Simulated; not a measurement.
# K3ScSi: one candidate of a structure search, part 3 of 3

The task: take a trial cell of K3ScSi to zero force and stress.

DFT PBE, scalar-relativistic, plane waves, PAW.

### Step 6. Relaxation repeated from the relaxed cell

The input, input.yaml:

```yaml
crystal:
  lattice:
    - [6.8599727713, 0.0, 0.0]
    - [0.0, 6.8599727713, 0.0]
    - [0.0, 0.0, 6.8599727713]
  atoms:
    - { symbol: K, position: [0.5, 0.0, 0.0] }
    - { symbol: K, position: [0.0, 0.5, 0.0] }
    - { symbol: K, position: [0.0, 0.0, 0.5] }
    - { symbol: Sc, position: [0.0, 0.0, 0.0], spin: 1.31 }
    - { symbol: Si, position: [0.5, 0.5, 0.5], spin: -1.97 }
basis:
  ecutwfc: 420
kpoints:
  mp_grid: { grid: [6, 6, 6] }
hamiltonian:
  xc: pbe
scf:
  occupations: { method: gaussian, width: 0.1 }
output:
  forces: true
  stress: true
  eigenvalues: true
  populations: true
  write_density: true
  write_potential: true
  elf: true
  volumetric_format: npy
magnetization:
  spin_polarized: true
relax:
  adjacent_minimum: "off"
  f_tol: 0.01
  max_steps: 80
  cell: { stress_tol: 0.05 }
```

Run with:

```console
$ dft run input.yaml --threads 1 --pin off --max-ram 2048MiB --backend cpu --events-out ev --progress --plain --runs-dir out
```

Log:

```text
Warning: where an SCF of this run starts from atoms to list the orders of its open shells, Sc (site 3, from 0) starts with 1.00 μB on its 3d shell, in the place of the 1.31 μB that the deck gives it: its open shells can hold no more by Hund's first rule. To start from spheres of the given moment, type scf.initial_density.shell_occupations: []
Warning: RAYON_NUM_THREADS=1 ignored (pool sized by the plan → 1); use --threads N
Engine: dft, aarch64-unknown-linux-gnu
Pseudopotentials: kind: paw
Pseudopotential: K, paw, valence charge 9, recommended cutoff 420 eV (normal), K.paw
Pseudopotential: Sc, paw, valence charge 11, recommended cutoff 420 eV (normal), Sc.paw
Pseudopotential: Si, paw, valence charge 4, recommended cutoff 420 eV (normal), Si.paw
Functional definition: PBE
  parameter kappa = 0.804
  parameter beta = 0.06672455060314922
  exchange = pbe_x(kappa = kappa, mu = beta*pi^2/3)
  correlation = pbe_c(beta = beta)
Crystal: 5 atoms, lattice volume = 322.825 Å³
Basis set: ecut = 420 eV, 6355 PW (Γ), exchange–correlation on 96×96×96 points (8 copies of the dense FFT grid, shifted against one another)
Bands: 28, of which v1, the nominal top of the filled ones, is band 21 counted from 1 (20 counted from 0)
Symmetry: 48 space group operations
Space group: Pm-3m (ITA 221), of the structure as read, at distance tolerance 6.9e-5 Å
Magnetic group: BNS 221.92 (UNI 1594), of the structure as read, at distance tolerance 6.9e-5 Å
k-points: 20 of 216
Non-local potential: K, projectors of the file, l = 0: 3, l = 1: 2, l = 2: 2
Non-local potential: Sc, projectors of the file, l = 0: 3, l = 1: 2, l = 2: 3, l = 3: 1
Non-local potential: Si, projectors of the file, l = 0: 2, l = 1: 2, l = 2: 2
PAW form: soft (Blöchl's): semilocal exchange-correlation on the pseudo side does not see the compensation charge
PAW one-centre angular grid: K, 110 points (default); XC on 64 Gauss nodes
PAW one-centre angular grid: Sc, 590 points (default); XC on 64 Gauss nodes
PAW one-centre angular grid: Si, 110 points (default); XC on 64 Gauss nodes
Starting moments: Σ|m| = 3.28 μB on 2 of 5 sites
Initial wavefunctions: pseudopotential atomic-orbital guess
Functional: x = pbe(κ = 0.804, μ = 0.2195149727645171), c = pbe(β = 0.06672455060314922)
SCF iter   1: F=—  HF=-7378.251007 eV  |F-HF|=—  |Δ(HF+E_count)|=         —  Δρ=1.38e-2 (↑1.38e-2 ↓5.89e-3)  dr2=3.62e0  dr2_m=8.91e-2  M=-0.060 μB ∫|m|=3.759 μB  β_m=0.30  ethr=3.10e-3  ⟨swp⟩=6.4  Hψ=5448  notcnv=0
Mixer restart at iter 1: flushing history
preconditioner: auto → Kerker (q_TF=auto, 1.942 Å⁻¹)  [metal: Δε(μ)=0.010 eV  Ē_g=2.342 eV  σ=0.100 eV  W_gap=0.06  n_scr=32 (ndim 8)  ℏωp=6.5 eV  f_vac=0.000  D(μ)=16.62/eV (n_scr^D=170)]
spin=Collinear: Kerker preconditioning applied to the charge; magnetization (m = ρ↑ − ρ↓) channel mixes plain (no charge-response kernel on spin).
SCF iter   2: F=—  HF=-7378.453144 eV  |F-HF|=—  |Δ(HF+E_count)|=   2.02e-1  Δρ=8.14e-3 (↑8.14e-3 ↓3.01e-3)  dr2=1.48e0  dr2_m=3.93e-2  M=-0.012 μB ∫|m|=3.943 μB  β_m=0.50  ethr=3.10e-3  ⟨swp⟩=2.6  Hψ=1805  notcnv=0  defer=4
SCF iter   3: F=—  HF=-7378.437442 eV  |F-HF|=—  |Δ(HF+E_count)|=   1.57e-2  Δρ=2.44e-3 (↑2.44e-3 ↓1.56e-3)  dr2=1.35e-1  dr2_m=3.60e-3  M=-0.001 μB ∫|m|=4.158 μB  β_m=0.70  ethr=3.10e-3  ⟨swp⟩=3.0  Hψ=2061  notcnv=1  defer=5
SCF iter   4: F=—  HF=-7378.459114 eV  |F-HF|=—  |Δ(HF+E_count)|=         —  Δρ=2.32e-3 (↑2.32e-3 ↓9.35e-4)  dr2=5.96e-2  dr2_m=3.23e-3  M=-0.001 μB ∫|m|=4.210 μB  β_m=0.70  ethr=3.22e-4  ⟨swp⟩=2.1  Hψ=1785  notcnv=0  defer=18
Mixer restart at iter 4: flushing history
SCF iter   5: F=—  HF=-7378.477347 eV  |F-HF|=—  |Δ(HF+E_count)|=   1.82e-2  Δρ=6.53e-4 (↑6.53e-4 ↓5.77e-4)  dr2=1.02e-2  dr2_m=1.66e-4  M=-0.000 μB ∫|m|=4.256 μB  β_m=0.75  ethr=1.42e-4  ⟨swp⟩=2.1  Hψ=2072  notcnv=0  defer=19
SCF iter   6: F=—  HF=-7378.478263 eV  |F-HF|=—  |Δ(HF+E_count)|=   9.16e-4  Δρ=3.35e-4 (↑3.35e-4 ↓2.93e-4)  dr2=3.58e-3  dr2_m=1.56e-5  M=-0.000 μB ∫|m|=4.261 μB  β_m=0.87  ethr=2.44e-5  ⟨swp⟩=2.0  Hψ=1352  notcnv=0  defer=21
SCF iter   7: F=—  HF=-7378.480632 eV  |F-HF|=—  |Δ(HF+E_count)|=   2.37e-3  Δρ=2.34e-4 (↑2.34e-4 ↓1.50e-4)  dr2=1.88e-3  dr2_m=1.76e-5  M=-0.000 μB ∫|m|=4.268 μB  β_m=0.94  ethr=8.52e-6  ⟨swp⟩=2.0  Hψ=1759  notcnv=0  defer=20
SCF iter   8: F=—  HF=-7378.481079 eV  |F-HF|=—  |Δ(HF+E_count)|=   4.47e-4  Δρ=4.40e-4 (↑4.40e-4 ↓8.63e-5)  dr2=1.72e-3  dr2_m=1.17e-4  M=-0.000 μB ∫|m|=4.241 μB  β_m=0.97  ethr=4.47e-6  ⟨swp⟩=2.0  Hψ=1617  notcnv=0  defer=21
SCF iter   9: F=—  HF=-7378.481228 eV  |F-HF|=—  |Δ(HF+E_count)|=   1.49e-4  Δρ=1.91e-4 (↑1.91e-4 ↓5.22e-5)  dr2=3.66e-4  dr2_m=1.89e-5  M=-0.000 μB ∫|m|=4.244 μB  β_m=0.98  ethr=4.10e-6  ⟨swp⟩=1.6  Hψ=1254  notcnv=0  defer=21
SCF iter  10: F=—  HF=-7378.481276 eV  |F-HF|=—  |Δ(HF+E_count)|=   4.82e-5  Δρ=7.06e-5 (↑7.06e-5 ↓1.61e-5)  dr2=4.67e-5  dr2_m=2.90e-6  M=-0.000 μB ∫|m|=4.247 μB  β_m=0.99  ethr=8.71e-7  ⟨swp⟩=1.6  Hψ=1235  notcnv=0  defer=21
SCF iter  11: F=—  HF=-7378.481282 eV  |F-HF|=—  |Δ(HF+E_count)|=   5.58e-6  Δρ=1.33e-5 (↑1.33e-5 ↓3.18e-6)  dr2=7.99e-7  dr2_m=1.15e-7  M=-0.000 μB ∫|m|=4.248 μB  β_m=1.00  ethr=1.11e-7  ⟨swp⟩=2.0  Hψ=1331  notcnv=0  defer=20
SCF iter  12: F=—  HF=-7378.481282 eV  |F-HF|=—  |Δ(HF+E_count)|=   3.77e-7  Δρ=4.99e-6 (↑4.99e-6 ↓1.59e-6)  dr2=7.66e-8  dr2_m=1.81e-8  M=-0.000 μB ∫|m|=4.248 μB  β_m=1.00  ethr=1.90e-9  ⟨swp⟩=2.1  Hψ=1877  notcnv=0  defer=20
SCF iter  13: F=—  HF=-7378.481282 eV  |F-HF|=—  |Δ(HF+E_count)|=   1.24e-7  Δρ=2.30e-6 (↑2.30e-6 ↓6.45e-7)  dr2=1.93e-8  dr2_m=3.71e-9  M=-0.000 μB ∫|m|=4.249 μB  β_m=1.00  ethr=1.82e-10  ⟨swp⟩=2.2  Hψ=2034  notcnv=0  defer=20
SCF iter  14: F=—  HF=-7378.481282 eV  |F-HF|=—  |Δ(HF+E_count)|=   5.56e-8  Δρ=2.74e-6 (↑2.74e-6 ↓2.58e-7)  dr2=6.20e-8  dr2_m=5.23e-9  M=-0.000 μB ∫|m|=4.249 μB  β_m=1.00  ethr=4.59e-11  ⟨swp⟩=2.5  Hψ=2066  notcnv=0  defer=20  recentre
SCF iter  15: F=—  HF=-7378.481282 eV  |F-HF|=—  |Δ(HF+E_count)|=   7.12e-9  Δρ=1.19e-6 (↑1.19e-6 ↓3.45e-7)  dr2=7.47e-9  dr2_m=9.98e-10  M=-0.000 μB ∫|m|=4.249 μB  β_m=0.98  ethr=4.59e-11  ⟨swp⟩=2.2  Hψ=1867  notcnv=0  defer=20
SCF iter  16: F=-7378.481282 eV  HF=-7378.481282 eV  |F-HF|=1.14e-10  |Δ(HF+E_count)|=   1.23e-8  Δρ=2.59e-7 (↑2.59e-7 ↓1.06e-7)  dr2=5.75e-10  dr2_m=5.47e-11  M=-0.000 μB ∫|m|=4.249 μB  ethr=1.78e-11  ⟨swp⟩=8.0  Hψ=6091  notcnv=0
SCF 1 converged in 16 iterations: F = -7378.481282 eV  dr2 = 5.75e-10
relax step   1: F+E_penalty+E_count = -7378.48128211 eV  Δ(F+E_penalty+E_count) = +0.000e0 eV  max|allowed force component| = 1.166e-29 eV/Å  Δτ_max = 0.0000 Å  P = +0.151 GPa  Ω = 322.825 Å³  (16 SCF iters, dr2 threshold 1.00e-7 eV, accepted)
[... 16 lines left out ...]
relax step   2: F+E_penalty+E_count = -7378.48261855 eV  Δ(F+E_penalty+E_count) = -1.336e-3 eV  max|allowed force component| = 3.964e-30 eV/Å  Δτ_max = 0.0000 Å  P = +0.138 GPa  Ω = 324.345 Å³  energy of the carried Pulay correction = -3.442e-5 eV  (8 SCF iters, dr2 threshold 5.68e-8 eV, accepted)
[... 23 lines left out ...]
relax step   3: F+E_penalty+E_count = -7378.49851767 eV  Δ(F+E_penalty+E_count) = -1.590e-2 eV  max|allowed force component| = 9.203e-30 eV/Å  Δτ_max = 0.0000 Å  P = +0.157 GPa  Ω = 342.439 Å³  energy of the carried Pulay correction = -4.320e-4 eV  (17 SCF iters, dr2 threshold 4.79e-8 eV, accepted)
[... 16 lines left out ...]
relax step   4: F+E_penalty+E_count = -7378.49113423 eV  Δ(F+E_penalty+E_count) = +7.383e-3 eV  max|allowed force component| = 5.644e-30 eV/Å  Δτ_max = 0.0000 Å  P = -0.191 GPa  Ω = 393.930 Å³  energy of the carried Pulay correction = -1.454e-3 eV  (10 SCF iters, dr2 threshold 6.17e-8 eV, rejected (line search))
[... 19 lines left out ...]
relax step   5: F+E_penalty+E_count = -7378.50936009 eV  Δ(F+E_penalty+E_count) = -1.084e-2 eV  max|allowed force component| = 8.119e-31 eV/Å  Δτ_max = 0.0000 Å  P = +0.008 GPa  Ω = 363.932 Å³  energy of the carried Pulay correction = -8.772e-4 eV  (12 SCF iters, accepted)
[... 15 lines left out ...]
relax step   6: F+E_penalty+E_count = -7378.51041288 eV  Δ(F+E_penalty+E_count) = -1.053e-3 eV  max|allowed force component| = 1.283e-29 eV/Å  Δτ_max = 0.0000 Å  P = +0.009 GPa  Ω = 363.932 Å³  stress off target by 9.08e-3 GPa  SCF on the basis re-selected at this cell (its energy is not comparable with the rows above)  (9 SCF iters)
basis re-selected at this cell: Δ(F+E_penalty+E_count) = -1.053e-3 eV, ΔP = +0.001 GPa vs the last step (what re-selecting the basis moved, of the pressure what is left beyond the Pulay correction that the steps carried, after the strain that the cell walked since its last selection, with what the two solves' SCF thresholds leave and, on support functions, any second-order correction that the steps lacked; it is no measure of the basis error at this ecutwfc). This SCF's stress stands 9.08e-3 GPa from its target on what of the cell is left free (relax.cell.stress_tol is 5.00e-2 GPa) and its largest allowed force component is 1.28e-29 eV/Å (relax.f_tol is 1.00e-2 eV/Å): within both
SCF converged after 9 iterations
Magnetization: -0.0223 μB (20.9889 up, 21.0111 down)
Absolute magnetization: 4.4595 μB (∫|ρ↑−ρ↓|, with the PAW one-centre terms)
Spin contamination: 1.9848 ħ² per cell (⟨S²⟩ above its minimum at these occupations)
Per-site moments (μB) at R_I (Å): [(0.07126190418459975, 1.4725407097411094), (0.0712619041845996, 1.4725407097411094), (0.07126190418459925, 1.4725407097411094), (1.2537524149775219, 1.4725407097411094), (-1.9401386786770438, 2.0824870428623803)]
Free energy (F): -7378.510413 eV
Harris-Foulkes:  -7378.510413 eV  (|F-HF|=7.28e-12)
Internal energy: -7378.477968 eV  (E = F + TS)
E sigma→0 (E₀):  -7378.494190 eV
Entropy (-TS):   -0.032445 eV (-6.489 meV/atom)
Fermi energy:    1.146410 eV
--- Per-component energies (eV) ---
  E_band       = -716.203528
  E_kinetic    = 1051.411128
  E_local      = -4113.262786  (includes V_loc(G=0)·N_el)
  E_nonlocal   = 153.248659
  E_hartree    = 1528.518054
  E_xc         = -555.645758
  E_vxc        = -657.874966  (∫ρ·V_xc dr)
  E_paw        = -3814.468300  (= ΣΔE_a)
  E_vpaw       = -206.761590  (= ΣTr[D̂ρ^β])
  E_aug_tail   = 0.000008  (compensation charges beyond the density's cutoff)
  E_ewald      = -1628.278974
  E_smearing   = -0.032445  (= −TS)
  E_closure    = 0.000000  (closes the sum)
  Σ components = -7378.510413   (vs F -7378.510413, Δ=0.00e0)
--- Forces (eV/Å), atoms counted from 1 ---
  atom   1  K      0.00000000    -0.00000000    -0.00000000
  atom   2  K     -0.00000000     0.00000000    -0.00000000
  atom   3  K     -0.00000000     0.00000000    -0.00000000
  atom   4  Sc    -0.00000000    -0.00000000    -0.00000000
  atom   5  Si    -0.00000000    -0.00000000     0.00000000
  max |Σ_I F_I| component: 1.47e-29 eV/Å
--- Stress (GPa, compression-positive) ---
        0.009083      -0.000000      -0.000000
       -0.000000       0.009083       0.000000
       -0.000000       0.000000       0.009083
  P = ⅓ Tr σ = 0.0091 GPa (0.091 kbar)
--- Band table (eV; the first three rows and the last of 40) ---
  k-point 0 ↑: bands = ["-49.6470", "-30.8542", "-30.8528", "-30.8528", "-28.3189", "-28.3189", "-28.3189", "-14.3772", "-14.3772", "-14.3772", "-14.3304", "-14.3304", "-14.3304", "-14.3304", "-14.3304", "-14.3304", "-4.1935", "-1.4447", "0.7354", "0.7354", "1.3546", "1.3546", "1.3546", "1.5685", "1.5685", "1.5685", "2.6023", "2.7246"]
[... 3 lines left out ...]
--- Relaxed structure (5 steps of the walk, 4 accepted, 1 SCFs on fresh bases) ---
  F+E_penalty+E_count = -7378.51041288 eV   max|allowed force component| = 1.283e-29 eV/Å   (the final SCF, on the basis selected at the relaxed cell)
  cell:  # Å, volume = 363.9318 Å³
    - [7.139591319956894, 7.071774014546882e-34, 1.2518544638517033e-33]
    - [6.870153223493843e-33, 7.139591319956894, -1.2839532962581572e-34]
    - [1.2518544638517033e-33, -1.2839532962581572e-34, 7.139591319956894]
  atoms:
    - { symbol: K, position: [0.5, -1.7546807389748127e-37, 4.386701854832572e-38] }
    - { symbol: K, position: [-4.167366787240216e-37, 0.5, 7.311169835277586e-39] }
    - { symbol: K, position: [-5.629600734532883e-37, 8.04228671024125e-38, 0.5] }
    - { symbol: Sc, position: [-2.7051328104050563e-37, -1.7546807491498376e-37, -6.580052805842199e-38] }
    - { symbol: Si, position: [0.5, 0.5, 0.5] }
--- Löwdin populations: 5 sites ---
  site symbol       q [e]    m [muB]
     0      K      8.7046     0.2227
     1      K      8.7046     0.2227
     2      K      8.7046     0.2227
     3     Sc     10.9076     1.4645
     4     Si      4.6496    -2.3077
  spilling = 0.007833 (of n_electrons = 42.000000)
```

Wall time 3 min (1 thread of Arm Neoverse V1, shared host); peak memory 0.75 GiB.

Step by step:

| step | E - E(step 1) (eV/cell) | largest force component (eV/Å) | pressure (GPa) | volume (Å³) |
| --- | --- | --- | --- | --- |
| 1 | 0.0000 | 0.0000 | 0.15 | 322.83 |
| 2 | -0.0013 | 0.0000 | 0.14 | 324.35 |
| 3 | -0.0172 | 0.0000 | 0.16 | 342.44 |
| 4 | -0.0099 | 0.0000 | -0.19 | 393.93 |
| 5 | -0.0281 | 0.0000 | 0.01 | 363.93 |
| 6 | -0.0291 | 0.0000 | 0.01 | 363.93 |

Step 1 is the start. Step 6 repeats the geometry before it on a plane-wave basis chosen anew for that cell, so its energy need not be comparable with the rows above. Step 4 was tried and not accepted.

|  | before | after | change |
| --- | --- | --- | --- |
| a (Å) | 6.860 | 7.140 | +4.1 % |
| b (Å) | 6.860 | 7.140 | +4.1 % |
| c (Å) | 6.860 | 7.140 | +4.1 % |
| volume (Å³/atom) | 64.57 | 72.79 | +12.7 % |
| shortest distance (Å) | 3.430 | 3.570 | +4.1 % |
| space group (0.01 Å) | Pm-3m | Pm-3m | same |

The run keeps the 48 symmetry operations of the start, so it could not have lowered the symmetry.

Per atom:

```tsv
atom	moment in the atom's sphere (μB)	Löwdin electrons
K1	0.07	8.70
K2	0.07	8.70
K3	0.07	8.70
Sc4	1.25	10.91
Si5	-1.94	4.65
```

The Löwdin counts miss 0.33 of the 42 electrons, which the atomic orbitals do not span, so they are no charges.

Density in a lattice plane of the grid's cell (edges 7.14 and 7.14 Å, at 0.000 of the third edge), which holds K and Sc.

Ten even steps from ' ' (0.00 e/Å³) to '@' (7.54 e/Å³):
```
%%**::              ::==++==::              ::**
::::                  ..::..                  ::
                                                
                                                
                                                
                                                
                                                
::..                                          ..
++==::                                      ::==
++++--..                                  ..--++
++==::                                      ::==
::..                                          ..
                                                
                                                
                                                
                                                
                                                
::::                  ..::..                  ::
%%**::              ::==++==::              ::**
@@%%==..          ..--++++++--..          ..==%%
```
Columns run along the first of these edges and rows up along the second, over one cell in 24 and 20 even steps from the bottom left corner. Atoms in the plane (fractional): K at (0.50, 0.00), K at (1.00, 0.50), Sc at (1.00, 1.00).

ELF in the same plane.

Values, 12 rows by 12 columns:
```
0.82 0.49 0.20 0.46 0.12 0.84 0.88 0.84 0.12 0.46 0.20 0.49
0.45 0.20 0.29 0.44 0.04 0.20 0.48 0.20 0.04 0.44 0.29 0.20
0.48 0.46 0.44 0.42 0.11 0.02 0.01 0.02 0.11 0.42 0.44 0.46
0.27 0.12 0.04 0.11 0.13 0.06 0.04 0.06 0.13 0.11 0.04 0.12
0.87 0.84 0.20 0.02 0.06 0.05 0.04 0.05 0.06 0.02 0.20 0.84
0.51 0.88 0.48 0.01 0.04 0.04 0.04 0.04 0.04 0.01 0.48 0.88
0.87 0.84 0.20 0.02 0.06 0.05 0.04 0.05 0.06 0.02 0.20 0.84
0.27 0.12 0.04 0.11 0.13 0.06 0.04 0.06 0.13 0.11 0.04 0.12
0.48 0.46 0.44 0.42 0.11 0.02 0.01 0.02 0.11 0.42 0.44 0.46
0.45 0.20 0.29 0.44 0.04 0.20 0.48 0.20 0.04 0.44 0.29 0.20
0.82 0.49 0.20 0.46 0.12 0.84 0.88 0.84 0.12 0.46 0.20 0.49
0.00 0.82 0.45 0.48 0.27 0.87 0.51 0.87 0.27 0.48 0.45 0.82
```
Columns run along the first of these edges and rows up along the second, over one cell in 12 and 12 even steps from the bottom left corner. Atoms in the plane (fractional): K at (0.50, 0.00), K at (1.00, 0.50), Sc at (1.00, 1.00).

Both are smooth fields of the valence electrons: close to the nuclei they are not physical.

Spin density (up less down) in a lattice plane of the grid's cell (edges 7.14 and 7.14 Å, at 0.000 of the third edge), which holds K and Sc.

Ten even steps from ' ' (0.00 e/Å³) to '@' (0.75 e/Å³):
```
##==::..                                  ..::==
++--                                          --
::..                                          ..
                                                
                                                
                                                
                                                
                                                
                                                
                                                
                                                
                                                
                                                
                                                
                                                
                                                
::..                                          ..
++--                                          --
##==::..                                  ..::==
@@%%##--..                              ..--##%%
```
Columns run along the first of these edges and rows up along the second, over one cell in 24 and 20 even steps from the bottom left corner. Atoms in the plane (fractional): K at (0.50, 0.00), K at (1.00, 0.50), Sc at (1.00, 1.00).

Outside the cores ELF peaks at 0.89 in the shell around Si, 1.0 Å from Si; 0.65 beside Sc, off the lines to its neighbours, 1.6 Å from Sc; 0.49 between the atoms, 2.1 Å from Sc.

### Step 7. Outcome

The summary covers parts 1 to 3. Changes of volume or cell count from the first structure of part 1.

```
                              quantity                                                                      value
symmetry at the end (tolerance 0.05 Å)                                                space group Pm-3m (No. 221)
                     conventional cell  a = 7.140 Å, b = 7.140 Å, c = 7.140 Å, α = 90.00°, β = 90.00°, γ = 90.00°
                                volume                                                              72.79 Å³/atom
              energy over the elements                                                              +1.30 eV/atom
                       gap on the mesh                                                               none (metal)
                          total moment                                                              -0.02 μB/cell
```

**Reading.** The space group Pm-3m (No. 221) is kept, and the volume per atom grows by 154.5 % from the first guess. With a positive formation energy it can't be a ground state. No finished test with a distortion of lower symmetry is shown, so the end may be a saddle point. Other magnetic orders were not searched.
